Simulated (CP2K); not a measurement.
# ZnAlH3O (SMILES [OH][AlH][ZnH]): PM6

What is the vertical ionisation energy of ZnAlH3O at PM6? 

Program for the calculation: CP2K 2026.2.

2 further runs of the same task are left out: 1 that didn't finish, 1 set aside as unsound or not needed.

## 1. The structure to begin with

ZnAlH3O: 6 atoms, total charge 0, spin state singlet. SMILES: `[OH][AlH][ZnH]`. Geometry: a GFN2-xTB relaxation, a rough one for these elements and not checked as a minimum. This is one conformer, not always the lowest.

Bond lengths: O1–Al2 1.650 Å, Al2–Zn3 2.463 Å, O1–H4 0.950 Å, Al2–H5 1.565 Å, Zn3–H6 1.604 Å. Angles: O1–Al2–Zn3 113.5°, O1–Al2–H5 117.7°, Zn3–Al2–H5 128.8°, Al2–O1–H4 173.7°, Al2–Zn3–H6 170.5°.

## 2. A single-point energy at PM6

Input file job.inp:

```
&force_eval
   method Quickstep
   &dft
      &qs
         method PM6
         eps_default 1.0E-10
         &se
            &coulomb
               cutoff [angstrom] 50
               rc_range [angstrom] 0
            &end coulomb
            &exchange
               cutoff [angstrom] 50
               rc_range [angstrom] 0
            &end exchange
         &end se
      &end qs
      ! cluster boundary conditions
      &poisson
         periodic NONE
         poisson_solver ANALYTIC
      &end poisson
      ! SCF settings
      &scf
         scf_guess ATOMIC
         eps_scf 1.0E-07
         max_scf 50
         &ot
            minimizer DIIS
            preconditioner FULL_ALL
         &end ot
         &outer_scf
            eps_scf 1.0E-07
            max_scf 10
         &end outer_scf
      &end scf
      ! extra output
      &print
         &moments
            periodic F
            reference COM
            max_moment 1
         &end moments
         &mo_cubes
            nlumo 3
            nhomo -1
            write_cube F
         &end mo_cubes
         &hirshfeld OFF
         &end hirshfeld
      &end print
   &end dft
   &subsys
      ! box in angstrom
      &cell
         abc 12.2 10.8 12.2
         periodic NONE
      &end cell
      &coord
         UNIT bohr
         O     -2.5340093    -1.0556577    -1.4534451
         Al    -0.2050731     0.9858701    -1.0975718
         Zn     2.5830477     0.0108092     2.4989171
         H     -3.9266997    -2.1280962    -1.8192204
         H     -0.0167619     3.2081502    -3.0409851
         H      4.0994963    -1.0210568     4.9123053
      &end coord
      &topology
         &center_coordinates
         &end center_coordinates
      &end topology
   &end subsys
&end force_eval
&global
   project job
   run_type ENERGY
   print_level MEDIUM
&end global
```

Command:

```
$ OMP_NUM_THREADS=1 cp2k.psmp -i job.inp -o job.out
```

Output:

```text
CP2K| version string:                                       CP2K version 2026.2
 CP2K| Input file name                                                   job.inp

 GLOBAL| Basis set file name                                           BASIS_SET
 GLOBAL| Potential file name                                           POTENTIAL
 GLOBAL| Coordinate file name                                      __STD_INPUT__
 GLOBAL| Method name                                                        CP2K
 GLOBAL| Project name                                                        job
 GLOBAL| Run type                                                         ENERGY
 GLOBAL| FFT library                                                       FFTW3
 GLOBAL| Diagonalization library                                       ScaLAPACK
 GLOBAL| Global print level                                               MEDIUM
 GLOBAL| Total number of message passing processes                             1
 GLOBAL| Number of threads for this process                                    1
 GLOBAL| CPU model name                          Intel(R) Xeon(R) Platinum 8488C

 CELL| Volume [angstrom^3]:                                          1607.472000
 CELL| Vector a [angstrom]:      12.200     0.000     0.000   |a| =    12.200000
 CELL| Vector b [angstrom]:       0.000    10.800     0.000   |b| =    10.800000
 CELL| Vector c [angstrom]:       0.000     0.000    12.200   |c| =    12.200000
 CELL| Angle (b,c), alpha [degree]:                                    90.000000
 CELL| Angle (a,c), beta  [degree]:                                    90.000000
 CELL| Angle (a,b), gamma [degree]:                                    90.000000
 CELL| Numerically orthorhombic:                                             YES
 CELL| Periodicity                                                          NONE

 GENERATE|  Preliminary Number of Bonds generated:                             0
 GENERATE|  Achieved consistency in connectivity generation.

                                   2008 - 2015

 SEMIEMPIRICAL|                             Coulomb Integral cutoff/taper values
 SEMIEMPIRICAL| Cutoff [a.u.]                                             94.486
 SEMIEMPIRICAL| Taper  [a.u.]                                             94.486
 SEMIEMPIRICAL| Range  [a.u.]                                              0.000

 SEMIEMPIRICAL|                            Exchange Integral cutoff/taper values
 SEMIEMPIRICAL| Cutoff [a.u.]                                             94.486
 SEMIEMPIRICAL| Taper  [a.u.]                                             94.486
 SEMIEMPIRICAL| Range  [a.u.]                                              0.000

 ATOMIC KIND INFORMATION

  1. Atomic kind: O                                     Number of atoms:       1

     Orbital Basis Set                                             Oxygen_STO-6G

       Number of orbital shell sets:                                           2
       Number of orbital shells:                                               2
       Number of primitive Cartesian functions:                               12
       Number of Cartesian basis functions:                                    4
       Number of spherical basis functions:                                    4
       Norm type:                                                              2

     AE Potential information for                                         Oxygen
       Gaussian exponent of the core charge distribution:               3.753049
       Electronic configuration (s p d ...):                       2   4   0   0

  2. Atomic kind: Al                                    Number of atoms:       1

     Orbital Basis Set                                          Aluminium_STO-6G

       Number of orbital shell sets:                                           3
       Number of orbital shells:                                               3
       Number of primitive Cartesian functions:                               18
       Number of Cartesian basis functions:                                   10
       Number of spherical basis functions:                                    9
       Norm type:                                                              2

     AE Potential information for                                      Aluminium
       Gaussian exponent of the core charge distribution:               1.436369
       Electronic configuration (s p d ...):                       2   1   0   0

  3. Atomic kind: Zn                                    Number of atoms:       1

     Orbital Basis Set                                               Zinc_STO-6G

       Number of orbital shell sets:                                           2
       Number of orbital shells:                                               2
       Number of primitive Cartesian functions:                               12
       Number of Cartesian basis functions:                                    4
       Number of spherical basis functions:                                    4
       Norm type:                                                              2

     AE Potential information for                                           Zinc
       Gaussian exponent of the core charge distribution:               1.280000
       Electronic configuration (s p d ...):                       2   0   0   0

  4. Atomic kind: H                                     Number of atoms:       3

     Orbital Basis Set                                           Hydrogen_STO-6G

       Number of orbital shell sets:                                           1
       Number of orbital shells:                                               1
       Number of primitive Cartesian functions:                                6
       Number of Cartesian basis functions:                                    1
       Number of spherical basis functions:                                    1
       Norm type:                                                              2

     AE Potential information for                                       Hydrogen
       Gaussian exponent of the core charge distribution:              12.500000
       Electronic configuration (s p d ...):                       1   0   0   0

 MOLECULE KIND INFORMATION

 All atoms are their own molecule, skipping detailed information

 TOTAL NUMBERS AND MAXIMUM NUMBERS

  Total number of            - Atomic kinds:                                   4
                             - Atoms:                                          6
                             - Shell sets:                                    10
                             - Shells:                                        10
                             - Primitive Cartesian functions:                 60
                             - Cartesian basis functions:                     21
                             - Spherical basis functions:                     20

  Maximum angular momentum of the orbital basis functions:                     2

 MODULE QUICKSTEP: ATOMIC COORDINATES IN ANGSTROM

   Atom Kind Element         X             Y             Z       Z(eff)     Mass
      1    1 O     8      4.713340      4.555600      4.835740   6.0000  15.9994
      2    2 Al   13      5.945760      5.635930      5.024060   3.0000  26.9815
      3    3 Zn   30      7.421170      5.119950      6.927240   2.0000  65.3800
      4    4 H     1      3.976360      3.988090      4.642180   1.0000   1.0079
      5    4 H     1      6.045410      6.811910      3.995650   1.0000   1.0079
      6    4 H     1      8.223640      4.573910      8.204350   1.0000   1.0079

 SCF PARAMETERS         Density guess:                                    ATOMIC
                        --------------------------------------------------------
                        max_scf:                                              50
                        max_scf_history:                                       0
                        max_diis:                                              4
                        --------------------------------------------------------
                        eps_scf:                                        1.00E-07
                        eps_scf_history:                                0.00E+00
                        eps_diis:                                       0.00E+00
                        eps_eigval:                                     1.00E-05
                        --------------------------------------------------------
                        level_shift [a.u.]:                             0.000000
                        --------------------------------------------------------
                        Outer loop SCF in use
                        No variables optimised in outer loop
                        eps_scf                                         1.00E-07
                        max_scf                                               10
                        No outer loop optimization
                        step_size                                       5.00E-01

 PW_GRID| Information for grid number                                          1
 PW_GRID| Cutoff [a.u.]                                                      1.0
 PW_GRID| spherical cutoff:                                                   NO
 PW_GRID|   Bounds   1             -6       5                Points:          12
 PW_GRID|   Bounds   2             -4       4                Points:           9
 PW_GRID|   Bounds   3             -6       5                Points:          12
 PW_GRID| Volume element (a.u.^3)   8.370         Volume (a.u.^3)     10847.7589
 PW_GRID| Grid span                                                    FULLSPACE

 POISSON| Solver                                                        ANALYTIC
 POISSON| Periodicity                                                       NONE

 Extrapolation method: initial_guess

 Number of electrons:                                                         14
 Number of occupied orbitals:                                                  7
 Number of molecular orbitals:                                                 7

 Number of orbital functions:                                                 20
 Number of independent orbital functions:                                     20

 SCF WAVEFUNCTION OPTIMIZATION

  ----------------------------------- OT ---------------------------------------
  Minimizer      : DIIS                : direct inversion
                                         in the iterative subspace
                                         using   7 DIIS vectors
                                         safer DIIS on
  Preconditioner : FULL_ALL            : diagonalization, state selective
  Precond_solver : DEFAULT
  stepsize       :    0.15000000                  energy_gap     :    0.08000000
  eps_taylor     :   0.10000E-15                  max_taylor     :             4
  ----------------------------------- OT ---------------------------------------

  Step     Update method      Time    Convergence         Total energy    Change
  ------------------------------------------------------------------------------
     1 OT DIIS     0.15E+00    0.0     0.43465539       -12.2767849976 -1.23E+01
     2 OT DIIS     0.15E+00    0.0     0.30540645       -14.3557654000 -2.08E+00
     3 OT DIIS     0.15E+00    0.0     0.18058580       -14.9307499230 -5.75E-01
     4 OT DIIS     0.15E+00    0.0     0.11651685       -15.1012999685 -1.71E-01
     5 OT DIIS     0.15E+00    0.0     0.08804381       -15.1382064620 -3.69E-02
     6 OT DIIS     0.15E+00    0.0     0.03191537       -15.1837605540 -4.56E-02
     7 OT DIIS     0.15E+00    0.0     0.02224023       -15.1915109924 -7.75E-03
     8 OT DIIS     0.15E+00    0.0     0.01202892       -15.1963886109 -4.88E-03
     9 OT DIIS     0.15E+00    0.0     0.00679201       -15.1976399068 -1.25E-03
    10 OT DIIS     0.15E+00    0.0     0.00530590       -15.1982219732 -5.82E-04
[... 36 lines of this table left out ...]
    47 OT DIIS     0.15E+00    0.0     0.00000124       -15.1990392599 -2.65E-11
    48 OT DIIS     0.15E+00    0.0     0.00000117       -15.1990392599 -2.24E-11
    49 OT DIIS     0.15E+00    0.0     0.00000091       -15.1990392599 -1.86E-11
    50 OT DIIS     0.15E+00    0.0     0.00000084       -15.1990392600 -1.76E-11

  Leaving inner SCF loop after reaching    50 steps.

  Core-core repulsion energy [eV]:                            393.71554463077786
  Core Hamiltonian energy [eV]:                              -689.05517276997205
  Two-electron integral energy [eV]:                         -236.49452682921429
  Electronic energy [eV]:                                    -807.30243618457916

  Total energy [eV]:                                         -413.58689155380131

  Atomic reference energy [eV]:                               410.46388001491647
  Heat of formation [kcal/mol]:                               -72.01836267802730

  outer SCF iter =    1 RMS gradient =   0.84E-06 energy =        -15.1990392600

  ----------------------------------- OT ---------------------------------------
  Minimizer      : DIIS                : direct inversion
                                         in the iterative subspace
                                         using   7 DIIS vectors
                                         safer DIIS on
  Preconditioner : FULL_ALL            : diagonalization, state selective
  Precond_solver : DEFAULT
  stepsize       :    0.15000000                  energy_gap     :    0.08000000
  eps_taylor     :   0.10000E-15                  max_taylor     :             4
  ----------------------------------- OT ---------------------------------------

  Step     Update method      Time    Convergence         Total energy    Change
  ------------------------------------------------------------------------------
     1 OT DIIS     0.15E+00    0.0     0.00000101       -15.1990392600 -1.49E-11
     2 OT DIIS     0.15E+00    0.0     0.00000060       -15.1990392600 -1.69E-11
     3 OT DIIS     0.15E+00    0.0     0.00000014       -15.1990392600 -9.44E-12
     4 OT DIIS     0.15E+00    0.0     0.00000003       -15.1990392600 -5.60E-13

  *** SCF run converged in     4 steps ***

  Core-core repulsion energy [eV]:                            393.71554463077786
  Core Hamiltonian energy [eV]:                              -689.05512686965392
  Two-electron integral energy [eV]:                         -236.49461863212863
  Electronic energy [eV]:                                    -807.30243618571819

  Total energy [eV]:                                         -413.58689155494034

  Atomic reference energy [eV]:                               410.46388001491647
  Heat of formation [kcal/mol]:                               -72.01836270429364

  outer SCF iter =    2 RMS gradient =   0.29E-07 energy =        -15.1990392600
  outer SCF loop converged in   2 iterations or   54 steps

 POPULATION ANALYSIS

  # Atom   Element   Kind        Atomic population                    Net charge
       1      O         1                 6.788854                     -0.788854
       2      Al        2                 2.561775                      0.438225
       3      Zn        3                 1.918198                      0.081802
       4      H         4                 0.610717                      0.389283
       5      H         4                 1.120367                     -0.120367
       6      H         4                 1.000089                     -0.000089
 # Total charge                          14.000000                      0.000000

 SE_DIPOLE| Dipole type                                             non-periodic
 SE_DIPOLE| Moment [a.u.]          -0.30971588       0.07685122      -0.37797042
 SE_DIPOLE| Moment [Debye]         -0.78721916       0.19533629      -0.96070489
 SE_DIPOLE| Derivative [a.u.]       0.00000000       0.00000000       0.00000000

 *** WARNING in qs_scf_post_se.F:140 :: Printing of MO cube files not ***
 *** implemented for Semi-Empirical method.                           ***

 ENERGY| Total FORCE_EVAL ( QS ) energy [hartree]            -15.199039260007753

 MEMORY| Estimated peak process memory [MiB]                                 188

 -------------------------------------------------------------------------------
 ----                             MULTIGRID INFO                            ----
 -------------------------------------------------------------------------------
 total grid count     :          2352              cutoff [a.u.]            1.00

 -------------------------------------------------------------------------------
 -                                                                             -
 -                                T I M I N G                                  -
 -                                                                             -
 -------------------------------------------------------------------------------
 SUBROUTINE                       CALLS  ASD         SELF TIME        TOTAL TIME
                                MAXIMUM       AVERAGE  MAXIMUM  AVERAGE  MAXIMUM
 CP2K                                 1  1.0    0.005    0.005    0.527    0.527
 qs_energies                          1  2.0    0.000    0.000    0.514    0.514
 scf_env_do_scf                       1  3.0    0.000    0.000    0.509    0.509
 scf_env_do_scf_inner_loop           54  4.0    0.004    0.004    0.492    0.492
 qs_scf_new_mos                      54  5.0    0.000    0.000    0.446    0.446
 qs_scf_loop_do_ot                   54  6.0    0.000    0.000    0.446    0.446
 ot_scf_mini                         54  7.0    0.001    0.001    0.426    0.426
 dbcsr_multiply_generic            1171 10.3    0.024    0.024    0.385    0.385
 ot_mini                             54  8.0    0.000    0.000    0.287    0.287
 qs_ot_get_derivative                54  9.0    0.000    0.000    0.227    0.227
 make_m2s                          2342 11.3    0.013    0.013    0.190    0.190
 qs_ot_get_derivative_diag           49 10.0    0.001    0.001    0.164    0.164
 make_images                       2342 12.3    0.027    0.027    0.117    0.117
 qs_ot_get_p                         56  7.9    0.000    0.000    0.104    0.104
 multiply_cannon                   1171 11.3    0.043    0.043    0.085    0.085
 -------------------------------------------------------------------------------

 -------------------------------------------------------------------------------
```

Run time: 1.6 s. Hardware: 1 thread of Intel Xeon Platinum 8488C (Sapphire Rapids), shared host; peak memory 0.19 GiB.

(Part 1 of 2 ends here.)
